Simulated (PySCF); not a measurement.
# C2H7AlF2O: NMR shifts at several levels of theory

How much do the NMR shifts of C2H7AlF2O (`FC[O+]([AlH3-])CF`) depend on the level of theory, and what does each level cost?

Programs: PySCF 2.14.0, with density-fitted response routines of our own. Each step states its level of theory. These are calculated values for one molecule in the gas phase, unless marked as measured. Atoms are numbered from 0 throughout.

## 1. The molecule as given

13 atoms, charge 0, multiplicity 1; geometry from: GFN2-xTB. The atoms were then displaced at random by about 0.01 Å, so the start is not that level's minimum.

Bonds of the start (Å): F0–C1 1.35, C1–O2 1.38, O2–Al3 1.96, O2–C4 1.38, C4–F5 1.37, C1–H6 1.10, C1–H7 1.08, Al3–H8 1.61, Al3–H9 1.57, Al3–H10 1.54, C4–H11 1.10, C4–H12 1.11.

## 2. Geometry optimisation at PBE0-D3(BJ)/def2-SVP

Job settings and geometry (Å):

```
{"job": {"xc": "PBE0", "basis": "def2-SVP", "d3": "d3bj", "grid": 1, "shake": 0.01, "kind": "geom"}, "charge": 0, "multiplicity": 1}
F     -1.488620    -1.278920    -1.049320
C     -1.073040    -0.784430     0.136670
O     -0.036390     0.097310    -0.084440
Al     1.661370    -0.548930     0.649750
C     -0.335480     1.278250    -0.736140
F     -1.135240     2.044210     0.072410
H     -0.653550    -1.619790     0.719160
H     -1.901840    -0.293120     0.634320
H      1.130420    -0.652110     2.167790
H      1.683980    -1.896040    -0.152180
H      2.448180     0.692870     0.178100
H      0.613930     1.824160    -0.874730
H     -0.907890     1.119670    -1.671720
```

The run is started by

```
$ OMP_NUM_THREADS=1 python probes_run.py task.json out
```

This one command runs all jobs of the session in turn.

Log:

```text
step   0  E = -596.90326178  max force = 0.031547
step   1  E = -596.91018861  max force = 0.004878
step   2  E = -596.91068910  max force = 0.002757
step   3  E = -596.91079613  max force = 0.000879
step   4  E = -596.91082512  max force = 0.000563
step   5  E = -596.91084834  max force = 0.000716
step   6  E = -596.91086168  max force = 0.000588
step   7  E = -596.91087153  max force = 0.000690
step   8  E = -596.91087750  max force = 0.000490
step   9  E = -596.91088177  max force = 0.000773
step  10  E = -596.91088663  max force = 0.001079
step  11  E = -596.91089747  max force = 0.001132
step  12  E = -596.91091361  max force = 0.001181
step  13  E = -596.91092220  max force = 0.000629
step  14  E = -596.91092335  max force = 0.000400
optimisation converged
```

It took 91 s on 1 thread of Arm Neoverse V1, shared host; peak memory 0.49 GiB.

The steps of the relaxation:

```
step  energy from step 0 (eV)  largest force component (eV/Å)
   0                   0.0000                          1.6222
   1                  -0.1885                          0.2508
   2                  -0.2021                          0.1418
   3                  -0.2050                          0.0452
   4                  -0.2058                          0.0290
   5                  -0.2064                          0.0368
   6                  -0.2068                          0.0302
   7                  -0.2071                          0.0355
   8                  -0.2072                          0.0252
   9                  -0.2074                          0.0397
  10                  -0.2075                          0.0555
  11                  -0.2078                          0.0582
  12                  -0.2082                          0.0607
  13                  -0.2085                          0.0323
  14                  -0.2085                          0.0206
```

Distances of close pairs at the start and the end, largest changes first:

```
   bond  before (Å)  after (Å)  change (Å)
 O2–Al3       1.959      2.053      +0.094
Al3–H10       1.544      1.601      +0.057
 Al3–H9       1.568      1.600      +0.032
  C1–O2       1.379      1.410      +0.032
  O2–C4       1.382      1.410      +0.028
  C4–F5       1.371      1.348      -0.024
  C1–H7       1.084      1.101      +0.016
 Al3–H8       1.612      1.601      -0.011
```

The next job starts from the end point, and lists it.

```
                         at the end point                value
  point group (found at 0.08 Å tolerance)                   C1
rotational constants (GHz, main isotopes)  2.870, 2.120, 1.372
                        dipole moment (D)                 3.48
```

## 3. Shielding tensors: PBE0/6-31G*

Job settings and geometry (Å):

```
{"job": {"kind": "nmr", "xc": "PBE0", "basis": "6-31G*", "pop": true}, "charge": 0, "multiplicity": 1}
F     -1.580942    -1.206236    -1.266095
C     -1.200534    -0.821512    -0.034197
O     -0.069175     0.014244    -0.137139
Al     1.680637    -0.518166     0.795904
C     -0.299336     1.284343    -0.704051
F     -0.999410     2.042120     0.162824
H     -0.885996    -1.690469     0.560645
H     -2.019315    -0.264413     0.446672
H      1.181530    -0.503533     2.316771
H      1.857629    -1.953800     0.112729
H      2.525715     0.725986     0.246914
H      0.694327     1.716791    -0.880794
H     -0.879647     1.158014    -1.630574
```

Level: GIAO PBE0/6-31G* NMR shielding, non-relativistic, gas phase.

Log:

```text
coarse grid: 11400 points
cycle   1  E = -597.1456367565  dE =  5.323e-01  |g| = 7.500e-01  |ddm| = 2.988e+00
cycle   2  E = -597.0752943201  dE =  7.034e-02  |g| = 1.016e+00  |ddm| = 1.041e+00
cycle   3  E = -597.2455878446  dE = -1.703e-01  |g| = 4.240e-02  |ddm| = 6.182e-01
cycle   4  E = -597.2458163590  dE = -2.285e-04  |g| = 2.626e-02  |ddm| = 4.448e-02
cycle   5  E = -597.2459285852  dE = -1.122e-04  |g| = 6.663e-03  |ddm| = 1.985e-02
cycle   6  E = -597.2459365909  dE = -8.006e-06  |g| = 1.419e-03  |ddm| = 5.366e-03
final grid: 106328 points
cycle   7  E = -597.2186409721  dE = -1.934e-05  |g| = 9.546e-03  |ddm| = 1.666e-02
cycle   8  E = -597.2186303807  dE =  1.059e-05  |g| = 1.253e-02  |ddm| = 1.308e-02
cycle   9  E = -597.2186590181  dE = -2.864e-05  |g| = 8.660e-04  |ddm| = 7.147e-03
cycle  10  E = -597.2186591822  dE = -1.642e-07  |g| = 1.944e-04  |ddm| = 8.594e-04
cycle  11  E = -597.2186591877  dE = -5.460e-09  |g| = 9.760e-05  |ddm| = 1.763e-04
cycle  12  E = -597.2186591892  dE = -1.486e-09  |g| = 1.153e-05  |ddm| = 6.328e-05
cycle  13  E = -597.2186591892  dE = -3.024e-11  |g| = 1.480e-06  |ddm| = 1.356e-05
converged SCF energy = -597.2186591892

GIAO shielding tensors (ppm)
atom      isotropic    diamagn.    paramagn.     s11        s22        s33       span
  0 F      373.373     469.598     -96.226    278.196    368.975    472.947    194.751
  1 C      100.024     242.496    -142.472     76.507     96.683    126.883     50.377
  2 O      235.270     396.252    -160.982    195.994    229.824    279.993     83.999
  3 Al     439.298     797.543    -358.245    412.530    433.985    471.378     58.847
  4 C       99.189     241.973    -142.784     75.552     97.272    124.743     49.191
  5 F      373.452     470.333     -96.881    276.669    369.834    473.854    197.185
  6 H       26.402      28.843      -2.440     21.702     27.664     29.841      8.139
  7 H       26.443      28.282      -1.839     22.414     27.237     29.678      7.264
  8 H       27.140      29.916      -2.776     23.859     26.395     31.164      7.305
  9 H       27.078      29.975      -2.897     23.654     26.577     31.003      7.349
 10 H       27.264      30.232      -2.968     23.944     26.982     30.864      6.920
 11 H       26.196      28.762      -2.567     22.029     26.894     29.664      7.635
 12 H       26.411      28.108      -1.697     22.186     27.251     29.797      7.611
```

Wall time 9.9 s (1 thread of Arm Neoverse V1, shared host); peak memory 0.59 GiB.

Shifts follow as δ = σ(reference) − σ, with reference shieldings (ppm) from runs at the same level and on the same kind of geometry: ¹H TMS 31.96, ¹³C TMS 194.1, ¹⁹F CFCl3 198.9, ¹⁷O H2O 324.2, ²⁷Al AlH4- 535.8. The references are single molecules in the gas phase, so shifts against H2O, NH3, PH3, H3PO4 or CFCl3 are not on the usual liquid scales and can be off by tens of ppm. Shifts against hydride references such as AlH4− lie on their own scale. Atoms listed in one row are averaged.

```
           atoms                               environment  σ (ppm)  δ (ppm)
          C1, C4                 sp3 CH2 bonded to F and O     99.6     94.5
H6, H7, H11, H12  hydrogen on an sp3 CH2 bonded to F and O    26.36     5.60
     H8, H9, H10      hydrogen on an aluminium bonded to O    27.16     4.80
          F0, F5                 fluorine on an sp3 carbon    373.4   -174.5
              O2            donor oxygen of a Lewis adduct    235.3     88.9
             Al3                aluminium bonded to O, 3 H    439.3     96.5
```

Charges from the same density, by scheme (e):

```
 atoms  Mulliken    IAO  Hirshfeld  ESP fit
F0, F5     -0.31  -0.28      -0.09    -0.15
C1, C4      0.24   0.22       0.13     0.10
    O2     -0.53  -0.32      -0.05    -0.23
   Al3      0.29   0.44       0.27     0.61
```

Mayer bond orders: F0–C1 0.94, C1–O2 0.85, O2–Al3 0.27, O2–C4 0.86, C4–F5 0.94.

## 4. Shielding tensors: PBE0/6-311+G(2d,p)

Same as in step 3 but for these lines:

```diff
@@ -1,2 +1,2 @@
-{"job": {"kind": "nmr", "xc": "PBE0", "basis": "6-31G*", "pop": true}, "charge": 0, "multiplicity": 1}
+{"job": {"kind": "nmr", "xc": "PBE0", "basis": "6-311+G(2d,p)", "pop": true}, "charge": 0, "multiplicity": 1}
 F     -1.580942    -1.206236    -1.266095
```

Method: GIAO PBE0/6-311+G(2d,p) NMR shielding, non-relativistic, gas phase.

Log:

```text
coarse grid: 11400 points
cycle   1  E = -597.2583579023  dE =  5.341e-01  |g| = 7.513e-01  |ddm| = 2.693e+00
cycle   2  E = -597.1853719690  dE =  7.299e-02  |g| = 1.043e+00  |ddm| = 9.037e-01
cycle   3  E = -597.3512680996  dE = -1.659e-01  |g| = 6.479e-02  |ddm| = 4.994e-01
cycle   4  E = -597.3517872453  dE = -5.191e-04  |g| = 2.885e-02  |ddm| = 5.012e-02
cycle   5  E = -597.3519059278  dE = -1.187e-04  |g| = 1.025e-02  |ddm| = 1.819e-02
cycle   6  E = -597.3519217951  dE = -1.587e-05  |g| = 2.821e-03  |ddm| = 6.661e-03
cycle   7  E = -597.3519233742  dE = -1.579e-06  |g| = 2.854e-04  |ddm| = 1.959e-03
final grid: 106328 points
cycle   8  E = -597.3678481782  dE = -4.868e-05  |g| = 1.046e-02  |ddm| = 3.674e-02
cycle   9  E = -597.3678294607  dE =  1.872e-05  |g| = 1.489e-02  |ddm| = 1.123e-02
cycle  10  E = -597.3678657747  dE = -3.631e-05  |g| = 1.258e-03  |ddm| = 7.021e-03
cycle  11  E = -597.3678660846  dE = -3.099e-07  |g| = 3.894e-04  |ddm| = 9.906e-04
cycle  12  E = -597.3678661066  dE = -2.197e-08  |g| = 1.312e-04  |ddm| = 2.327e-04
cycle  13  E = -597.3678661090  dE = -2.427e-09  |g| = 1.987e-05  |ddm| = 7.522e-05
cycle  14  E = -597.3678661091  dE = -6.708e-11  |g| = 3.133e-06  |ddm| = 1.630e-05
converged SCF energy = -597.3678661091

GIAO shielding tensors (ppm)
atom      isotropic    diamagn.    paramagn.     s11        s22        s33       span
  0 F      364.524     459.563     -95.039    257.875    368.373    467.325    209.450
  1 C       89.102     244.993    -155.891     65.631     84.195    117.480     51.848
  2 O      208.274     394.800    -186.526    165.842    194.354    264.626     98.784
  3 Al     392.618     792.960    -400.342    364.217    387.696    425.940     61.723
  4 C       87.755     242.833    -155.078     64.293     84.378    114.595     50.302
  5 F      362.839     460.151     -97.312    256.132    364.714    467.671    211.539
  6 H       25.980      29.512      -3.532     21.575     27.164     29.200      7.625
  7 H       25.885      29.425      -3.539     21.944     26.750     28.961      7.017
  8 H       26.887      29.073      -2.186     24.115     25.868     30.676      6.561
  9 H       26.845      29.050      -2.204     23.837     26.096     30.603      6.766
 10 H       26.977      29.289      -2.311     23.809     26.603     30.520      6.711
 11 H       25.625      29.372      -3.747     21.648     26.268     28.960      7.312
 12 H       25.875      29.125      -3.250     21.807     26.779     29.038      7.231
```

Wall time 27 s (1 thread of Arm Neoverse V1, shared host); peak memory 0.97 GiB.

This run: δ C1 98.0, F0 -188.9, O2 118.3, Al3 99.9, H6 5.67, H8 4.61 ppm (means over like atoms).

## 5. NMR shieldings: PBE0/def2-SVP

Same as in step 4 but for these lines:

```diff
@@ -1,2 +1,2 @@
-{"job": {"kind": "nmr", "xc": "PBE0", "basis": "6-311+G(2d,p)", "pop": true}, "charge": 0, "multiplicity": 1}
+{"job": {"kind": "nmr", "xc": "PBE0", "basis": "def2-SVP", "pop": true}, "charge": 0, "multiplicity": 1}
 F     -1.580942    -1.206236    -1.266095
```

With the program's defaults for keys left out, this is: GIAO PBE0/def2-SVP NMR shielding, non-relativistic, gas phase.

Log:

```text
coarse grid: 11400 points
cycle   1  E = -596.7157323815  dE =  4.977e-01  |g| = 7.448e-01  |ddm| = 3.308e+00
cycle   2  E = -596.6519571700  dE =  6.378e-02  |g| = 9.883e-01  |ddm| = 1.124e+00
cycle   3  E = -596.8155344324  dE = -1.636e-01  |g| = 5.324e-02  |ddm| = 6.522e-01
cycle   4  E = -596.8159299889  dE = -3.956e-04  |g| = 2.525e-02  |ddm| = 5.027e-02
cycle   5  E = -596.8160310167  dE = -1.010e-04  |g| = 8.042e-03  |ddm| = 2.043e-02
cycle   6  E = -596.8160420516  dE = -1.103e-05  |g| = 2.031e-03  |ddm| = 6.606e-03
cycle   7  E = -596.8160429609  dE = -9.093e-07  |g| = 1.356e-04  |ddm| = 1.840e-03
final grid: 106328 points
cycle   8  E = -596.9030445890  dE = -2.246e-05  |g| = 9.460e-03  |ddm| = 1.975e-02
cycle   9  E = -596.9030305690  dE =  1.402e-05  |g| = 1.310e-02  |ddm| = 1.380e-02
cycle  10  E = -596.9030611869  dE = -3.062e-05  |g| = 8.913e-04  |ddm| = 8.075e-03
cycle  11  E = -596.9030613581  dE = -1.712e-07  |g| = 2.297e-04  |ddm| = 8.651e-04
cycle  12  E = -596.9030613659  dE = -7.778e-09  |g| = 8.263e-05  |ddm| = 1.954e-04
cycle  13  E = -596.9030613670  dE = -1.107e-09  |g| = 1.010e-05  |ddm| = 5.886e-05
cycle  14  E = -596.9030613670  dE = -2.365e-11  |g| = 1.380e-06  |ddm| = 1.173e-05
converged SCF energy = -596.9030613670

GIAO shielding tensors (ppm)
atom      isotropic    diamagn.    paramagn.     s11        s22        s33       span
  0 F      379.971     468.572     -88.600    285.800    374.359    479.754    193.954
  1 C       99.729     243.188    -143.459     75.046     96.421    127.720     52.674
  2 O      236.985     398.164    -161.179    197.149    229.870    283.937     86.788
  3 Al     424.637     794.869    -370.232    395.166    420.261    458.483     63.318
  4 C       98.787     242.739    -143.952     74.077     97.049    125.234     51.157
  5 F      379.332     469.623     -90.291    284.111    372.546    481.338    197.227
  6 H       26.012      29.839      -3.826     21.502     26.973     29.561      8.059
  7 H       26.126      29.464      -3.337     22.124     26.790     29.465      7.341
  8 H       26.862      29.873      -3.011     23.799     26.027     30.760      6.961
  9 H       26.805      29.903      -3.097     23.632     26.170     30.615      6.983
 10 H       26.969      30.164      -3.195     23.819     26.610     30.478      6.659
 11 H       25.751      29.867      -4.116     21.722     26.163     29.367      7.644
 12 H       26.096      29.125      -3.029     21.883     26.839     29.566      7.683
```

Run time: 12 s. Hardware: 1 thread of Arm Neoverse V1, shared host; peak memory 0.65 GiB.

Key values: δ C1 94.5, F0 -165.0, O2 106.1, Al3 91.5, H6 5.35, H8 4.46 ppm (means over like atoms).

## 6. Shielding tensors: PBE0/def2-TZVP

Same as in step 5 but for these lines:

```diff
@@ -1,2 +1,2 @@
-{"job": {"kind": "nmr", "xc": "PBE0", "basis": "def2-SVP", "pop": true}, "charge": 0, "multiplicity": 1}
+{"job": {"kind": "nmr", "xc": "PBE0", "basis": "def2-TZVP", "pop": true}, "charge": 0, "multiplicity": 1}
 F     -1.580942    -1.206236    -1.266095
```

Method: GIAO PBE0/def2-TZVP NMR shielding, non-relativistic, gas phase.

Log:

```text
coarse grid: 11400 points
cycle   1  E = -597.3088684477  dE =  5.269e-01  |g| = 7.591e-01  |ddm| = 2.497e+00
cycle   2  E = -597.2352263570  dE =  7.364e-02  |g| = 1.053e+00  |ddm| = 8.433e-01
cycle   3  E = -597.4028309888  dE = -1.676e-01  |g| = 6.109e-02  |ddm| = 4.860e-01
cycle   4  E = -597.4032898212  dE = -4.588e-04  |g| = 2.858e-02  |ddm| = 4.716e-02
cycle   5  E = -597.4034042259  dE = -1.144e-04  |g| = 1.014e-02  |ddm| = 1.850e-02
cycle   6  E = -597.4034199602  dE = -1.573e-05  |g| = 2.616e-03  |ddm| = 5.682e-03
cycle   7  E = -597.4034213195  dE = -1.359e-06  |g| = 3.024e-04  |ddm| = 1.662e-03
final grid: 106328 points
cycle   8  E = -597.4067302805  dE = -6.732e-05  |g| = 1.003e-02  |ddm| = 3.798e-02
cycle   9  E = -597.4067138960  dE =  1.638e-05  |g| = 1.418e-02  |ddm| = 9.855e-03
cycle  10  E = -597.4067467342  dE = -3.284e-05  |g| = 1.208e-03  |ddm| = 6.055e-03
cycle  11  E = -597.4067470208  dE = -2.865e-07  |g| = 3.679e-04  |ddm| = 8.726e-04
cycle  12  E = -597.4067470406  dE = -1.982e-08  |g| = 1.343e-04  |ddm| = 2.095e-04
cycle  13  E = -597.4067470431  dE = -2.482e-09  |g| = 2.021e-05  |ddm| = 7.956e-05
cycle  14  E = -597.4067470431  dE = -6.730e-11  |g| = 2.843e-06  |ddm| = 1.552e-05
converged SCF energy = -597.4067470431

GIAO shielding tensors (ppm)
atom      isotropic    diamagn.    paramagn.     s11        s22        s33       span
  0 F      364.699     465.602    -100.903    257.634    368.984    467.479    209.845
  1 C       87.501     243.233    -155.732     63.266     82.209    117.028     53.762
  2 O      207.769     382.914    -175.145    166.548    192.858    263.901     97.353
  3 Al     392.786     797.819    -405.033    365.878    389.299    423.183     57.305
  4 C       86.176     242.867    -156.691     61.896     82.526    114.106     52.210
  5 F      362.927     466.270    -103.343    255.684    365.604    467.492    211.809
  6 H       25.932      29.366      -3.434     21.588     27.145     29.063      7.474
  7 H       25.919      29.123      -3.204     21.996     26.866     28.895      6.899
  8 H       26.910      29.652      -2.742     24.155     25.865     30.711      6.556
  9 H       26.871      29.630      -2.759     23.906     26.087     30.621      6.715
 10 H       26.993      29.922      -2.929     23.864     26.600     30.516      6.652
 11 H       25.586      29.329      -3.743     21.670     26.266     28.823      7.153
 12 H       25.889      28.942      -3.053     21.822     26.882     28.963      7.140
```

It took 36 s on 1 thread of Arm Neoverse V1, shared host; peak memory 0.93 GiB.

Key values: δ C1 99.8, F0 -185.0, O2 124.8, Al3 95.6, H6 5.65, H8 4.56 ppm (means over like atoms).

## 7. Nuclear shieldings: PBE0/cc-pVDZ

Same as in step 6 but for these lines:

```diff
@@ -1,2 +1,2 @@
-{"job": {"kind": "nmr", "xc": "PBE0", "basis": "def2-TZVP", "pop": true}, "charge": 0, "multiplicity": 1}
+{"job": {"kind": "nmr", "xc": "PBE0", "basis": "cc-pVDZ", "pop": true}, "charge": 0, "multiplicity": 1}
 F     -1.580942    -1.206236    -1.266095
```

Method: GIAO PBE0/cc-pVDZ NMR shielding, non-relativistic, gas phase.

Log:

```text
coarse grid: 11400 points
cycle   1  E = -597.1543009608  dE =  5.730e-01  |g| = 7.447e-01  |ddm| = 6.040e+00
cycle   2  E = -597.0874941879  dE =  6.681e-02  |g| = 9.981e-01  |ddm| = 2.122e+00
cycle   3  E = -597.2527916966  dE = -1.653e-01  |g| = 5.006e-02  |ddm| = 1.184e+00
cycle   4  E = -597.2531367174  dE = -3.450e-04  |g| = 2.543e-02  |ddm| = 8.368e-02
cycle   5  E = -597.2532380430  dE = -1.013e-04  |g| = 7.751e-03  |ddm| = 3.516e-02
cycle   6  E = -597.2532484802  dE = -1.044e-05  |g| = 1.881e-03  |ddm| = 1.057e-02
cycle   7  E = -597.2532492730  dE = -7.928e-07  |g| = 1.377e-04  |ddm| = 3.526e-03
final grid: 106328 points
cycle   8  E = -597.2616011842  dE = -2.332e-05  |g| = 9.129e-03  |ddm| = 4.497e-02
cycle   9  E = -597.2615895772  dE =  1.161e-05  |g| = 1.238e-02  |ddm| = 2.723e-02
cycle  10  E = -597.2616170513  dE = -2.747e-05  |g| = 9.147e-04  |ddm| = 1.494e-02
cycle  11  E = -597.2616172344  dE = -1.831e-07  |g| = 2.588e-04  |ddm| = 1.760e-03
cycle  12  E = -597.2616172447  dE = -1.034e-08  |g| = 9.498e-05  |ddm| = 3.691e-04
cycle  13  E = -597.2616172461  dE = -1.381e-09  |g| = 1.168e-05  |ddm| = 1.142e-04
cycle  14  E = -597.2616172461  dE = -2.865e-11  |g| = 1.724e-06  |ddm| = 3.197e-05
converged SCF energy = -597.2616172461

GIAO shielding tensors (ppm)
atom      isotropic    diamagn.    paramagn.     s11        s22        s33       span
  0 F      374.145     468.634     -94.489    277.896    372.271    472.268    194.372
  1 C      102.033     245.066    -143.034     77.335     98.992    129.770     52.435
  2 O      232.863     389.491    -156.628    193.139    226.086    279.363     86.224
  3 Al     448.093     797.282    -349.189    418.900    439.725    485.656     66.756
  4 C      101.070     244.452    -143.382     76.402     99.591    127.216     50.814
  5 F      372.383     469.475     -97.091    274.909    369.438    472.802    197.893
  6 H       25.888      30.189      -4.301     21.368     27.001     29.296      7.928
  7 H       25.910      29.840      -3.930     21.886     26.688     29.158      7.272
  8 H       26.793      29.950      -3.157     23.640     25.900     30.837      7.197
  9 H       26.736      29.967      -3.231     23.447     26.046     30.714      7.268
 10 H       26.894      30.252      -3.358     23.592     26.523     30.568      6.976
 11 H       25.584      30.166      -4.582     21.551     26.153     29.048      7.497
 12 H       25.868      29.508      -3.641     21.652     26.672     29.279      7.628
```

Run time: 13 s. Hardware: 1 thread of Arm Neoverse V1, shared host; peak memory 0.7 GiB.

This run: δ C1 95.2, F0 -172.3, O2 110.5, Al3 90.5, H6 5.48, H8 4.48 ppm (means over like atoms).

[end of part 1 of 2]
